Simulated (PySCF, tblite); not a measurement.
# C₅H₉GeNS: geometry, infrared bands and NMR shifts

Aim: predict the infrared bands and NMR shifts of C₅H₉GeNS (`C#[C][GeH2]/[N]=C(/C)CS`).

Computed with tblite 0.8.0 and PySCF 2.14.0, with density-fitted response routines of our own, on a single molecule in the gas phase. Atoms count from 0, in the outputs and in this text.

## 1. The molecule as given

17 atoms, charge 0, multiplicity 1; geometry from: force field or distance geometry start.

Bonds of the start (Å): C0–C1 1.20, C1–Ge2 1.90, Ge2–N3 1.86, N3–C4 1.29, C4–C5 1.50, C4–C6 1.52, C6–S7 1.81, C0–H8 1.06, Ge2–H9 1.54, Ge2–H10 1.55, C5–H11 1.11, C5–H12 1.12, C5–H13 1.11, C6–H14 1.12, C6–H15 1.11, S7–H16 1.41.

## 2. Optimising the geometry with GFN2-xTB

What the job is given:

```
{"job": {"kind": "relax", "xc": "GFN2-xTB", "basis": "xTB"}, "charge": 0, "multiplicity": 1}
C      2.316000     2.534700     1.001900
C      2.190800     1.393500     0.646100
Ge     2.025300    -0.419500     0.113000
N      0.388900    -1.093200     0.695400
C     -0.783100    -0.733300     0.307800
C     -1.982200    -1.396700     0.918600
C     -0.986600     0.323300    -0.771400
S     -0.712700    -0.396900    -2.410600
H      2.410200     3.543100     1.308500
H      3.164500    -1.239900     0.743500
H      2.117800    -0.521500    -1.434200
H     -2.930100    -1.037900     0.474800
H     -2.001000    -1.182900     2.021000
H     -1.910000    -2.494500     0.763800
H     -2.027700     0.723300    -0.727200
H     -0.313400     1.185700    -0.600500
H     -0.973600     0.824700    -3.060000
```

Run with:

```bash
$ OMP_NUM_THREADS=1 python probes_run.py task.json out
```

One launch serves the whole session: the jobs run in the order shown.

Log:

```text
step      E/eV     max force
  0    -633.37796    1.845
  1    -633.49827    1.385
  2    -633.55355    0.649
  3    -633.56225    1.290
  4    -633.57725    0.358
  5    -633.58526    0.228
  6    -633.59368    0.183
  7    -633.59683    0.176
  8    -633.60241    0.162
  9    -633.60598    0.195
 10    -633.60962    0.167
 11    -633.61243    0.134
 12    -633.61488    0.128
 13    -633.61679    0.130
 14    -633.61844    0.142
 15    -633.61982    0.095
 16    -633.62095    0.087
 17    -633.62193    0.093
 18    -633.62297    0.122
 19    -633.62411    0.130
 20    -633.62515    0.094
 21    -633.62601    0.076
 22    -633.62678    0.076
 23    -633.62750    0.081
 24    -633.62814    0.076
 25    -633.62862    0.053
 26    -633.62895    0.049
 27    -633.62921    0.043
 28    -633.62948    0.046
 29    -633.62977    0.040
 30    -633.63010    0.043
 31    -633.63044    0.053
 32    -633.63076    0.056
 33    -633.63106    0.047
 34    -633.63138    0.044
 35    -633.63178    0.049
 36    -633.63229    0.059
 37    -633.63284    0.074
 38    -633.63333    0.065
 39    -633.63370    0.042
 40    -633.63397    0.042
 41    -633.63429    0.062
 42    -633.63474    0.083
 43    -633.63546    0.095
 44    -633.63661    0.102
 45    -633.63805    0.109
 46    -633.63951    0.125
 47    -633.63951    0.350
 48    -633.64167    0.166
 49    -633.64389    0.125
 50    -633.64584    0.085
 51    -633.64883    0.127
 52    -633.65110    0.121
 53    -633.65435    0.111
 54    -633.65619    0.158
 55    -633.65981    0.144
 56    -633.66399    0.188
 57    -633.66784    0.188
 58    -633.66892    0.218
 59    -633.67105    0.087
 60    -633.67213    0.073
 61    -633.67493    0.142
 62    -633.67662    0.164
 63    -633.67914    0.127
 64    -633.68059    0.068
 65    -633.68137    0.080
 66    -633.68205    0.093
 67    -633.68304    0.082
 68    -633.68521    0.080
 69    -633.68629    0.090
 70    -633.68753    0.102
 71    -633.68856    0.074
 72    -633.68933    0.073
 73    -633.69013    0.078
 74    -633.69072    0.051
 75    -633.69121    0.055
 76    -633.69156    0.044
 77    -633.69202    0.053
 78    -633.69234    0.051
 79    -633.69266    0.051
 80    -633.69308    0.049
 81    -633.69362    0.058
 82    -633.69410    0.054
 83    -633.69439    0.032
 84    -633.69460    0.039
 85    -633.69488    0.049
 86    -633.69535    0.074
 87    -633.69587    0.076
 88    -633.69620    0.042
 89    -633.69635    0.040
 90    -633.69648    0.031
 91    -633.69669    0.047
 92    -633.69730    0.066
 93    -633.69764    0.048
 94    -633.69782    0.034
 95    -633.69797    0.036
 96    -633.69825    0.051
 97    -633.69871    0.073
 98    -633.69951    0.078
 99    -633.70011    0.068
100    -633.70048    0.048
101    -633.70079    0.058
102    -633.70124    0.058
103    -633.70167    0.052
104    -633.70204    0.039
105    -633.70219    0.036
106    -633.70235    0.038
107    -633.70249    0.084
108    -633.70263    0.059
109    -633.70274    0.023
110    -633.70283    0.021
111    -633.70288    0.024
112    -633.70304    0.037
113    -633.70327    0.038
114    -633.70350    0.031
115    -633.70363    0.031
116    -633.70372    0.035
117    -633.70382    0.036
118    -633.70397    0.034
119    -633.70411    0.027
120    -633.70423    0.040
121    -633.70437    0.058
122    -633.70460    0.073
123    -633.70496    0.073
124    -633.70530    0.046
125    -633.70554    0.039
126    -633.70571    0.033
127    -633.70589    0.044
128    -633.70610    0.044
129    -633.70642    0.040
130    -633.70679    0.047
131    -633.70720    0.050
132    -633.70763    0.068
133    -633.70827    0.069
134    -633.70943    0.090
135    -633.71011    0.130
136    -633.70994    0.202
137    -633.71211    0.078
138    -633.71305    0.071
139    -633.71473    0.101
140    -633.71609    0.145
141    -633.71814    0.114
142    -633.72065    0.133
143    -633.72270    0.161
144    -633.72487    0.217
145    -633.72733    0.083
146    -633.72852    0.137
147    -633.72990    0.081
148    -633.73130    0.083
149    -633.73233    0.140
150    -633.73418    0.129
151    -633.73538    0.106
152    -633.73655    0.134
153    -633.73752    0.064
154    -633.73843    0.067
155    -633.73902    0.078
156    -633.73967    0.050
157    -633.74051    0.047
158    -633.74128    0.067
159    -633.74206    0.119
160    -633.74252    0.146
161    -633.74363    0.064
162    -633.74458    0.041
163    -633.74519    0.097
164    -633.74547    0.058
165    -633.74574    0.081
166    -633.74607    0.037
167    -633.74626    0.039
168    -633.74654    0.039
169    -633.74673    0.033
170    -633.74686    0.043
171    -633.74699    0.034
172    -633.74720    0.028
173    -633.74746    0.035
174    -633.74784    0.048
175    -633.74836    0.071
176    -633.74902    0.077
177    -633.74980    0.066
178    -633.74176    0.575
179    -633.75058    0.093
180    -633.75103    0.095
181    -633.74576    0.546
182    -633.75259    0.116
183    -633.75335    0.086
184    -633.74788    0.531
185    -633.75447    0.069
186    -633.75512    0.053
187    -633.75193    0.443
188    -633.75629    0.067
189    -633.75686    0.078
190    -633.75690    0.313
191    -633.75817    0.092
192    -633.75862    0.091
193    -633.75996    0.118
194    -633.76048    0.108
195    -633.76108    0.063
196    -633.76186    0.082
197    -633.76264    0.101
198    -633.76332    0.081
199    -633.76451    0.077
200    -633.76570    0.108
201    -633.76753    0.128
202    -633.76988    0.170
203    -633.77287    0.171
204    -633.77514    0.324
205    -633.78009    0.246
206    -633.78409    0.176
207    -633.78930    0.281
208    -633.79213    0.189
209    -633.79673    0.129
210    -633.80301    0.302
211    -633.80581    0.143
212    -633.80819    0.141
213    -633.81130    0.171
214    -633.81252    0.116
215    -633.81395    0.088
216    -633.81477    0.080
217    -633.81525    0.102
218    -633.81582    0.122
219    -633.81668    0.137
220    -633.81803    0.148
221    -633.81977    0.107
222    -633.82141    0.149
223    -633.82274    0.123
224    -633.82385    0.131
225    -633.82488    0.071
226    -633.82572    0.045
227    -633.82611    0.055
228    -633.82654    0.079
229    -633.82698    0.050
230    -633.82746    0.047
231    -633.82786    0.050
232    -633.82818    0.052
233    -633.82852    0.048
234    -633.82899    0.050
235    -633.82952    0.056
236    -633.83005    0.050
237    -633.83050    0.050
238    -633.83110    0.050
239    -633.83202    0.079
240    -633.83294    0.092
241    -633.83394    0.114
242    -633.83559    0.100
243    -633.83667    0.118
244    -633.83829    0.125
245    -633.83988    0.117
246    -633.84118    0.120
247    -633.84262    0.095
248    -633.84390    0.092
249    -633.84487    0.099
250    -633.84552    0.070
251    -633.84619    0.068
252    -633.84713    0.058
253    -633.84794    0.056
254    -633.84880    0.055
255    -633.84940    0.059
256    -633.85010    0.056
257    -633.85087    0.057
258    -633.85127    0.171
259    -633.85166    0.045
260    -633.85202    0.042
261    -633.85247    0.034
262    -633.85272    0.052
263    -633.85296    0.035
264    -633.85312    0.039
265    -633.85332    0.022
266    -633.85343    0.024
267    -633.85348    0.019
268    -633.85350    0.019
269    -633.85352    0.023
270    -633.85355    0.012
271    -633.85357    0.013
272    -633.85359    0.010
```

Relaxation path: (not every step is listed)

| step | energy from step 0 (eV) | largest force (eV/Å) |
| --- | --- | --- |
| 0 | 0.0000 | 1.8452 |
| 1 | -0.1203 | 1.3846 |
| 2 | -0.1756 | 0.6486 |
| 3 | -0.1843 | 1.2904 |
| 4 | -0.1993 | 0.3584 |
| 5 | -0.2073 | 0.2278 |
| 6 | -0.2157 | 0.1829 |
| 7 | -0.2189 | 0.1757 |
| 8 | -0.2244 | 0.1622 |
| 33 | -0.2531 | 0.0466 |
| 58 | -0.2910 | 0.2179 |
| 83 | -0.3164 | 0.0318 |
| 108 | -0.3247 | 0.0589 |
| 133 | -0.3303 | 0.0695 |
| 158 | -0.3633 | 0.0671 |
| 183 | -0.3754 | 0.0865 |
| 208 | -0.4142 | 0.1888 |
| 233 | -0.4506 | 0.0476 |
| 258 | -0.4733 | 0.1712 |
| 267 | -0.4755 | 0.0186 |
| 268 | -0.4755 | 0.0189 |
| 269 | -0.4756 | 0.0231 |
| 270 | -0.4756 | 0.0124 |
| 271 | -0.4756 | 0.0130 |
| 272 | -0.4756 | 0.0100 |

Close pairs (by a distance rule), those that changed most:

| bond | before (Å) | after (Å) | change (Å) |
| --- | --- | --- | --- |
| S7–H16 | 1.408 | 1.333 | -0.075 |
| Ge2–N3 | 1.863 | 1.803 | -0.060 |
| Ge2–H10 | 1.553 | 1.496 | -0.057 |
| Ge2–H9 | 1.539 | 1.493 | -0.046 |
| C5–H12 | 1.123 | 1.089 | -0.034 |
| N3–C4 | 1.286 | 1.255 | -0.031 |
| C6–H14 | 1.116 | 1.089 | -0.027 |
| C5–H13 | 1.111 | 1.085 | -0.026 |

The final coordinates are the input of the step that follows.

## 3. Infrared spectrum with GFN2-xTB

What the job is given:

```
{"job": {"kind": "ir", "xc": "GFN2-xTB", "basis": "xTB"}, "charge": 0, "multiplicity": 1}
C      2.187507     2.584957    -0.286992
C      2.182983     1.411783    -0.019275
Ge     2.049603    -0.459805     0.357811
N      0.401977    -1.190116     0.409805
C     -0.781910    -0.786227     0.306378
C     -1.921741    -1.755580     0.331684
C     -1.174029     0.652452     0.097657
S     -1.304940     0.976496    -1.697894
H      2.221158     3.613201    -0.513092
H      2.654197    -0.750308     1.691966
H      2.733442    -1.210649    -0.740817
H     -2.554455    -1.596264    -0.539651
H     -2.525036    -1.587643     1.222588
H     -1.548986    -2.774995     0.337265
H     -2.161747     0.869890     0.500795
H     -0.429440     1.335414     0.509557
H     -0.035582     0.679424    -1.977695
```

Log:

```text
mode    cm-1     km/mol
  1      24.2      0.22
  2      45.5      0.87
  3      85.3      1.14
  4     132.4      2.60
  5     141.1      2.29
  6     159.3      0.14
  7     192.7      3.60
  8     195.7      1.69
  9     221.5     33.38
 10     273.8     25.94
 11     315.6      4.02
 12     448.5     39.59
 13     455.9    102.67
 14     493.5     40.46
 15     522.1     16.64
 16     594.5     18.21
 17     647.9     22.73
 18     668.3     21.71
 19     683.3     31.90
 20     711.4    115.41
 21     717.3    183.10
 22     780.1     12.75
 23     801.4    204.49
 24     871.4      4.02
 25     937.4      1.50
 26     999.0      7.93
 27    1030.8      8.29
 28    1112.9      8.42
 29    1196.7      7.25
 30    1204.5     85.38
 31    1375.1     30.68
 32    1419.0      4.08
 33    1453.5     11.03
 34    1460.2      9.79
 35    1728.3    298.58
 36    2010.7    253.47
 37    2052.1    419.57
 38    2177.5     17.42
 39    2409.2    122.48
 40    2968.5     10.22
 41    3009.7      3.35
 42    3013.4     13.33
 43    3024.8      9.91
 44    3067.6     11.35
 45    3341.7      0.01
```

Which atoms move in the most intense modes:

| cm⁻¹ | km/mol | atoms |
| --- | --- | --- |
| 456 | 102.7 | H9 32 %, H10 31 %, C1 12 % |
| 711 | 115.4 | C6 28 %, H10 22 %, S7 14 % |
| 717 | 183.1 | H10 32 %, H9 24 %, C6 18 % |
| 801 | 204.5 | H10 50 %, H9 48 % |
| 1728 | 298.6 | C4 57 %, N3 41 % |
| 2011 | 253.5 | H10 69 %, H9 30 % |
| 2052 | 419.6 | H9 69 %, H10 29 % |
| 2409 | 122.5 | H16 97 % |

## 4. Nuclear shieldings: PBE0/pcSseg-1

The job, as its differences from that of step 3:

```diff
@@ -1,2 +1,2 @@
-{"job": {"kind": "ir", "xc": "GFN2-xTB", "basis": "xTB"}, "charge": 0, "multiplicity": 1}
+{"job": {"kind": "nmr", "xc": "PBE0", "basis": "pcSseg-1"}, "charge": 0, "multiplicity": 1}
 C      2.187507     2.584957    -0.286992
```

Level: GIAO PBE0/pcSseg-1 NMR shielding, non-relativistic, gas phase.

Log:

```text
coarse grid: 67000 points
cycle   1  E = -2724.7241461697  dE =  2.767e-01  |g| = 1.013e+00  |ddm| = 4.085e+00
cycle   2  E = -2724.6461979262  dE =  7.795e-02  |g| = 1.164e+00  |ddm| = 1.508e+00
cycle   3  E = -2724.8230801058  dE = -1.769e-01  |g| = 2.622e-01  |ddm| = 1.021e+00
cycle   4  E = -2724.8366604643  dE = -1.358e-02  |g| = 8.396e-02  |ddm| = 2.682e-01
cycle   5  E = -2724.8379636606  dE = -1.303e-03  |g| = 1.223e-02  |ddm| = 8.172e-02
cycle   6  E = -2724.8379913153  dE = -2.765e-05  |g| = 4.846e-03  |ddm| = 1.508e-02
cycle   7  E = -2724.8379960570  dE = -4.742e-06  |g| = 2.181e-03  |ddm| = 5.447e-03
final grid: 140168 points
cycle   8  E = -2724.8379522256  dE =  4.415e-06  |g| = 4.727e-03  |ddm| = 5.069e-03
cycle   9  E = -2724.8379284567  dE =  2.377e-05  |g| = 1.076e-02  |ddm| = 1.025e-02
cycle  10  E = -2724.8379578719  dE = -2.942e-05  |g| = 3.309e-04  |ddm| = 7.119e-03
cycle  11  E = -2724.8379578971  dE = -2.523e-08  |g| = 6.244e-05  |ddm| = 3.490e-04
cycle  12  E = -2724.8379578979  dE = -8.413e-10  |g| = 1.665e-05  |ddm| = 6.816e-05
converged SCF energy = -2724.8379578979

GIAO shielding tensors (ppm)
atom      isotropic    diamagn.    paramagn.     s11        s22        s33       span
  0 C       83.271     258.653    -175.382     -0.815      1.672    248.956    249.771
  1 C       97.618     270.484    -172.867     -5.037      6.630    291.259    296.296
  2 Ge    1498.748    2754.839   -1256.091   1426.861   1474.129   1595.255    168.394
  3 N      -79.969     333.817    -413.786   -372.103   -100.123    232.319    604.422
  4 C       -0.907     256.822    -257.729    -97.265    -27.964    122.509    219.773
  5 C      155.596     249.769     -94.173    129.606    148.287    188.897     59.291
  6 C      152.367     254.529    -102.162    141.396    147.884    167.820     26.424
  7 S      559.851    1057.676    -497.825    419.821    491.308    768.424    348.603
  8 H       29.717      32.935      -3.217     24.125     25.127     39.900     15.774
  9 H       26.805      27.628      -0.823     20.258     21.823     38.334     18.076
 10 H       26.717      28.101      -1.383     20.582     21.766     37.803     17.221
 11 H       28.748      29.566      -0.818     24.559     29.809     31.876      7.318
 12 H       29.558      29.016       0.542     26.242     28.057     34.374      8.132
 13 H       29.779      29.181       0.598     25.926     28.410     35.002      9.076
 14 H       29.130      32.892      -3.763     25.418     27.231     34.741      9.323
 15 H       27.642      34.719      -7.076     24.668     25.608     32.651      7.983
 16 H       29.711      32.833      -3.121     22.172     29.521     37.440     15.268
```

Wall time 37 s (1 thread of Intel Xeon 6975P-C, shared host); peak memory 1.1 GiB.

Shifts follow as δ = σ(reference) − σ, with reference shieldings (ppm) from runs at the same level and on the same kind of geometry: 1H TMS 31.72, 13C TMS 186.9, 15N NH3 267.7, 33S CS2 504, 73Ge GeMe4 1331. The references are single molecules in the gas phase, so shifts against H2O, NH3, PH3, H3PO4 or CFCl3 are not on the usual liquid scales and can be off by tens of ppm. Atoms listed in one row are averaged.

| atoms | environment | σ (ppm) | δ (ppm) |
| --- | --- | --- | --- |
| C4 | C=N carbon | -0.9 | 187.8 |
| C0 | terminal alkyne carbon | 83.3 | 103.7 |
| C1 | alkyne carbon | 97.6 | 89.3 |
| C6 | sp3 CH2 bonded to S | 152.4 | 34.6 |
| C5 | methyl carbon | 155.6 | 31.3 |
| H9, H10 | hydrogen on a germanium bonded to C, N | 26.76 | 4.96 |
| H14, H15 | hydrogen on an sp3 CH2 bonded to S | 28.39 | 3.33 |
| H11, H12, H13 | hydrogen on a methyl carbon | 29.36 | 2.36 |
| H16 | hydrogen on a thiol sulfur | 29.71 | 2.01 |
| H8 | hydrogen on a terminal alkyne carbon | 29.72 | 2.00 |
| Ge2 | germanium bonded to C, N, 2 H | 1499 | -168 |
| N3 | imine nitrogen | -80.0 | 347.7 |
| S7 | thiol sulfur | 560 | -56 |

The run also stored atomic charges by several schemes (e):

| atoms | Mulliken | IAO | Hirshfeld | ESP fit |
| --- | --- | --- | --- | --- |
| C0 | -0.25 | -0.20 | -0.09 | -0.37 |
| C1 | -0.22 | -0.33 | -0.16 | -0.16 |
| Ge2 | 0.73 | 0.77 | 0.39 | 0.50 |
| N3 | -0.64 | -0.53 | -0.25 | -0.60 |
| C4 | 0.04 | 0.21 | 0.10 | 0.53 |
| C5 | -0.19 | -0.45 | -0.12 | -0.47 |
| C6 | -0.31 | -0.37 | -0.08 | -0.36 |
| S7 | -0.12 | -0.05 | -0.05 | -0.29 |

Mayer bond orders: C0–C1 2.67, C1–Ge2 0.77, Ge2–N3 0.93, N3–C4 1.88, C4–C5 1.01, C4–C6 0.96, C6–S7 1.02.

Orbitals, density, ELF and potential are computed afterwards from the orbital file.

Frontier orbitals at PBE0/pcSseg-1, with the share of their density that lies nearest to each atom:

| orbital | energy (eV) | lies on |
| --- | --- | --- |
| HOMO | -6.70 | N3 38 %; S7 28 %; C4, C6 about 6 % each |
| LUMO | -0.75 | C4 31 %; N3 23 %; S7 13 % |

ELF in a plane through or near 8 of the atoms.

Values, 10 rows by 14 columns:
```
0.00 0.00 0.00 0.00 0.00 0.00 0.00 0.00 0.00 0.00 0.00 0.00 0.00 0.00
0.00 0.00 0.00 0.00 0.00 0.00 0.01 0.02 0.00 0.00 0.00 0.00 0.00 0.00
0.00 0.00 0.01 0.03 0.00 0.00 0.26 0.19 0.02 0.00 0.00 0.00 0.00 0.00
0.00 0.01 0.98 0.99 0.37 0.02 0.08 0.51 0.67 0.07 0.01 0.00 0.00 0.00
0.00 0.01 0.59 0.31 0.80 0.32 0.56 0.33 0.69 0.06 0.31 0.05 0.00 0.00
0.00 0.00 0.34 0.81 0.69 0.81 0.17 0.48 0.72 0.58 0.64 0.13 0.00 0.00
0.00 0.00 0.04 0.38 0.69 0.30 0.19 0.24 0.65 0.37 0.91 0.15 0.00 0.00
0.00 0.00 0.00 0.00 0.22 0.43 0.28 0.55 0.72 0.01 0.26 0.00 0.00 0.00
0.00 0.00 0.00 0.00 0.08 0.38 0.13 0.00 0.00 0.00 0.00 0.00 0.00 0.00
0.00 0.00 0.00 0.00 0.00 0.00 0.00 0.00 0.00 0.00 0.00 0.00 0.00 0.00
```
The map spans 13.1 Å across and 10.5 Å up, centred on the molecule. Atoms in the plane (x, y in Å): C0 (-3.3, 0.7), C1 (-2.6, -0.2), Ge2 (-1.3, -1.7), N3 (0.4, -1.3), C4 (1.1, -0.2), C5 (2.6, -0.3), C6 (0.6, 1.1), H8 (-4.0, 1.6).

On the surface of density 0.002 e/bohr³ the electrostatic potential runs from -1.25 V near N3 to 1.45 V near H8.

## 5. Summary of results

| quantity | value |
| --- | --- |
| strongest single infrared mode (GFN2-xTB) | 2052 cm⁻¹, 420 km/mol |
| zero-point energy (GFN2-xTB) | 73.2 kcal/mol |
| 13C shifts against TMS (PBE0/pcSseg-1) | 187.8, 103.7, 89.3, 34.6, 31.3 ppm |
| 1H shifts against TMS (PBE0/pcSseg-1, means over atoms taken as alike) | 4.96, 3.33, 2.36, 2.01, 2.00 ppm |
| 73Ge shifts against GeMe4 (PBE0/pcSseg-1) | -168 ppm |
| 15N shifts against NH3 (PBE0/pcSseg-1) | 347.7 ppm |
| 33S shifts against CS2 (PBE0/pcSseg-1) | -56 ppm |
| surface potential, least and greatest | -1.25 V and 1.45 V |

**Reading.** Over 272 steps the energy fell by 0.476 eV; of the close pairs, S7–H16 changed most, 1.408 to 1.333 Å. No mode is imaginary among the 45: a minimum at this level. The strongest single mode, at 2052 cm⁻¹, moves mainly H9. Unscaled tight-binding wavenumbers are off by several per cent, some by more. Its intensities can rank the bands wrongly. At PBE0/pcSseg-1: The widest tensor belongs to N3: span 604 ppm, with a paramagnetic part of -414 ppm. By nearest atom (PBE0/pcSseg-1), the HOMO sits on N3 38 %; S7 28 % and the LUMO on C4 31 %; N3 23 %. Spin-orbit coupling is left out, which matters for shieldings and couplings at and beside the heavy atoms.
